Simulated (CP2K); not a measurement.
**CH7GaSi (SMILES [CH3][GaH][SiH3]) at PM6**

What is the energy change on altering one bond length of CH7GaSi at PM6? 

The calculation is run with CP2K 2026.2.

4 further runs of the same task are left out: 4 set aside as unsound or not needed.

## Step 1: Starting point

The species is CH7GaSi (10 atoms), meant as a singlet with charge 0. SMILES: `[CH3][GaH][SiH3]`. The shape is that of a PBE0-D4/def2-TZVP optimisation.

Bond lengths: C1–Ga2 1.971 Å, Ga2–Si3 2.419 Å, C1–H4 1.090 Å, C1–H5 1.094 Å, C1–H6 1.093 Å, Ga2–H7 1.578 Å, Si3–H8 1.492 Å, Si3–H9 1.489 Å, Si3–H10 1.492 Å. Some angles: C1–Ga2–Si3 120.8°, C1–Ga2–H7 118.1°, Si3–Ga2–H7 121.0°, Ga2–C1–H4 113.1°, Ga2–C1–H5 109.2°, Ga2–C1–H6 110.1°, Ga2–Si3–H8 110.2°, Ga2–Si3–H9 114.2°, Ga2–Si3–H10 110.2°, H4–C1–H5 108.5°.

## Step 2: The energy at PM6

mol.inp

```
&GLOBAL
    PROJECT mol
    RUN_TYPE ENERGY
    PRINT_LEVEL MEDIUM
&END GLOBAL
&FORCE_EVAL
    METHOD Quickstep
    &DFT
        ! Quickstep
        &QS
            METHOD PM6
            EPS_DEFAULT 1.0E-10
            &SE
                &COULOMB
                    CUTOFF [angstrom] 50
                    RC_RANGE [angstrom] 0
                &END COULOMB
                &EXCHANGE
                    CUTOFF [angstrom] 50
                    RC_RANGE [angstrom] 0
                &END EXCHANGE
            &END SE
        &END QS
        &POISSON
            PERIODIC NONE
            POISSON_SOLVER ANALYTIC
        &END POISSON
        ! self-consistent field
        &SCF
            SCF_GUESS ATOMIC
            EPS_SCF 1.0E-07
            MAX_SCF 80
            ADDED_MOS 4
            &DIAGONALIZATION
                ALGORITHM STANDARD
            &END DIAGONALIZATION
            &MIXING
                METHOD DIRECT_P_MIXING
                ALPHA 0.4
            &END MIXING
        &END SCF
        ! extra output
        &PRINT
            &MOMENTS
                PERIODIC F
                REFERENCE COM
                MAX_MOMENT 1
            &END MOMENTS
            &MO ON
                ENERGIES T
                OCCUPATION_NUMBERS T
                NDIGITS 6
                &EACH
                    QS_SCF 0
                &END EACH
                ADD_LAST NUMERIC
            &END MO
            &HIRSHFELD OFF
            &END HIRSHFELD
        &END PRINT
    &END DFT
    ! structure
    &SUBSYS
        ! vacuum box
        &CELL
            ABC 20 20.7 19.2
            PERIODIC NONE
        &END CELL
        &COORD
            C     -1.123300     1.394100    -0.619200
            Ga     0.561500     0.659300     0.093300
            Si     0.786700    -1.705300     0.550700
            H     -1.924300     0.656600    -0.670400
            H     -0.947000     1.785400    -1.626000
            H     -1.454200     2.236500    -0.005700
            H      1.759600     1.654600     0.346000
            H      0.531000    -2.496200    -0.688800
            H      2.125000    -2.100900     1.069700
            H     -0.231700    -2.135100     1.553300
        &END COORD
        &TOPOLOGY
            &CENTER_COORDINATES
            &END CENTER_COORDINATES
        &END TOPOLOGY
    &END SUBSYS
&END FORCE_EVAL
```

The run is started by

```bash
$ OMP_NUM_THREADS=1 cp2k.psmp -i mol.inp > mol.out 2>&1
```

The log of the run:

```text
CP2K| version string:                                       CP2K version 2026.2
[...]
 GLOBAL| Method name                                                        CP2K
[...]
 GLOBAL| Run type                                                         ENERGY
[...]
                             - Atoms:                                         10
[...]
                             - Spherical basis functions:                     24
[...]
 Number of electrons:                                                         18
[...]
     1 P_Mix/Diag. 0.40E+00    0.0     0.75191002        -8.0574070917 -8.06E+00
[...]
    22 DIIS/Diag.  0.61E-07    0.0     0.00000009       -12.9081090706 -6.04E-14
  *** SCF run converged in    22 steps ***
  Core-core repulsion energy [eV]:                            699.09559392869892
  Core Hamiltonian energy [eV]:                              -518.41613809231205
  Two-electron integral energy [eV]:                        -1063.85393323854260
  Electronic energy [eV]:                                   -1050.34310471158324
  Total energy [eV]:                                         -351.24751078288426
  Atomic reference energy [eV]:                               350.30740442551445
  Heat of formation [kcal/mol]:                               -21.67936933885128
[...]
 SE_DIPOLE| Moment [Debye]         -0.03309584       0.01586893       0.03208525
 SE_DIPOLE| Derivative [a.u.]       0.00000000       0.00000000       0.00000000
 ENERGY| Total FORCE_EVAL ( QS ) energy [hartree]            -12.908109070618064
[...]
```

It took 0.22 s on 1 thread of Arm Neoverse V2, shared host.

## Step 3: The distorted shape, same level

qs.inp

```
&GLOBAL
 PROJECT_NAME qs
 RUN_TYPE ENERGY
 PRINT_LEVEL MEDIUM
&END GLOBAL

&FORCE_EVAL
 METHOD Quickstep
 &DFT
  CHARGE 0
  MULTIPLICITY 1
  # Quickstep
  &QS
   METHOD PM6
   EPS_DEFAULT 1.0E-10
   &SE
    &COULOMB
     CUTOFF [angstrom] 50
     RC_RANGE [angstrom] 0
    &END COULOMB
    &EXCHANGE
     CUTOFF [angstrom] 50
     RC_RANGE [angstrom] 0
    &END EXCHANGE
   &END SE
  &END QS
  &POISSON
   PERIODIC NONE
   POISSON_SOLVER ANALYTIC
  &END POISSON
  # self-consistent field
  &SCF
   SCF_GUESS ATOMIC
   EPS_SCF 1.0E-07
   MAX_SCF 80
   ADDED_MOS 4
   &DIAGONALIZATION
    ALGORITHM STANDARD
   &END DIAGONALIZATION
   &MIXING
    METHOD DIRECT_P_MIXING
    ALPHA 0.4
   &END MIXING
  &END SCF
  &PRINT
   &MOMENTS
    PERIODIC F
    REFERENCE COM
    MAX_MOMENT 1
   &END MOMENTS
   &MO ON
    ENERGIES T
    OCCUPATION_NUMBERS T
    NDIGITS 6
    &EACH
     QS_SCF 0
    &END EACH
    ADD_LAST NUMERIC
   &END MO
   &HIRSHFELD OFF
   &END HIRSHFELD
  &END PRINT
 &END DFT
 &SUBSYS
  # vacuum box
  &CELL
   ABC [angstrom] 20 21 19.2
   PERIODIC NONE
  &END CELL
  &COORD
   C     -1.024034     1.141391    -0.803242
   Ga     0.660766     0.406591    -0.090742
   Si     0.885966    -1.958009     0.366658
   H     -1.825034     0.403891    -0.854442
   H     -0.847734     1.532691    -1.810042
   H     -1.454200     2.236500    -0.005700
   H      1.858866     1.401891     0.161958
   H      0.630266    -2.748909    -0.872842
   H      2.224266    -2.353609     0.885658
   H     -0.132434    -2.387809     1.369258
  &END COORD
  &TOPOLOGY
   &CENTER_COORDINATES
   &END CENTER_COORDINATES
  &END TOPOLOGY
 &END SUBSYS
&END FORCE_EVAL
```

The run is started by

```bash
$ OMP_NUM_THREADS=1 cp2k.psmp -i qs.inp > qs.out 2>&1
```

The log of the run:

```text
CP2K| version string:                                       CP2K version 2026.2
[...]
 GLOBAL| Method name                                                        CP2K
[...]
 GLOBAL| Run type                                                         ENERGY
[...]
                             - Atoms:                                         10
[...]
                             - Spherical basis functions:                     24
[...]
 Number of electrons:                                                         18
[...]
     1 P_Mix/Diag. 0.40E+00    0.0     0.74847420        -8.1790256517 -8.18E+00
[...]
    19 DIIS/Diag.  0.32E-07    0.0     0.00000006       -12.8721914104 -5.68E-14
  *** SCF run converged in    19 steps ***
  Core-core repulsion energy [eV]:                            686.68122728946639
  Core Hamiltonian energy [eV]:                              -514.57206640855998
  Two-electron integral energy [eV]:                        -1044.75860484883356
  Electronic energy [eV]:                                   -1036.95136883297664
  Total energy [eV]:                                         -350.27014154351036
  Atomic reference energy [eV]:                               350.30740442551445
  Heat of formation [kcal/mol]:                                 0.85930254089232
[...]
 SE_DIPOLE| Moment [Debye]          0.18222343      -0.29618070      -0.08872466
 SE_DIPOLE| Derivative [a.u.]       0.00000000       0.00000000       0.00000000
 ENERGY| Total FORCE_EVAL ( QS ) energy [hartree]            -12.872191410401808
[...]
```

Run time: 0.22 s. Hardware: 1 thread of Arm Neoverse V2, shared host.

## Step 4: Results

At PM6:

| quantity | value |
| --- | --- |
| first shape: total energy | -12.90811 Eh |
| first shape: dipole moment | 0.05 D |
| first shape: HOMO energy | -9.69 eV |
| first shape: LUMO energy | -0.67 eV |
| first shape: HOMO–LUMO gap | 9.03 eV |
| first shape: heat of formation | -21.7 kcal/mol |
| distorted shape: total energy | -12.87219 Eh |
| distorted shape: dipole moment | 0.36 D |
| distorted shape: HOMO energy | -9.58 eV |
| distorted shape: LUMO energy | -0.63 eV |
| distorted shape: HOMO–LUMO gap | 8.95 eV |
| distorted shape: heat of formation | 0.9 kcal/mol |
| energy change with the C1–H6 bond stretched from 1.093 to 1.421 Å | 0.977 eV |

In words: With the C1–H6 bond stretched from 1.093 to 1.421 Å the energy rises by 0.98 eV (22.5 kcal/mol). The first shape isn't relaxed at this level, so the change isn't measured from a minimum.
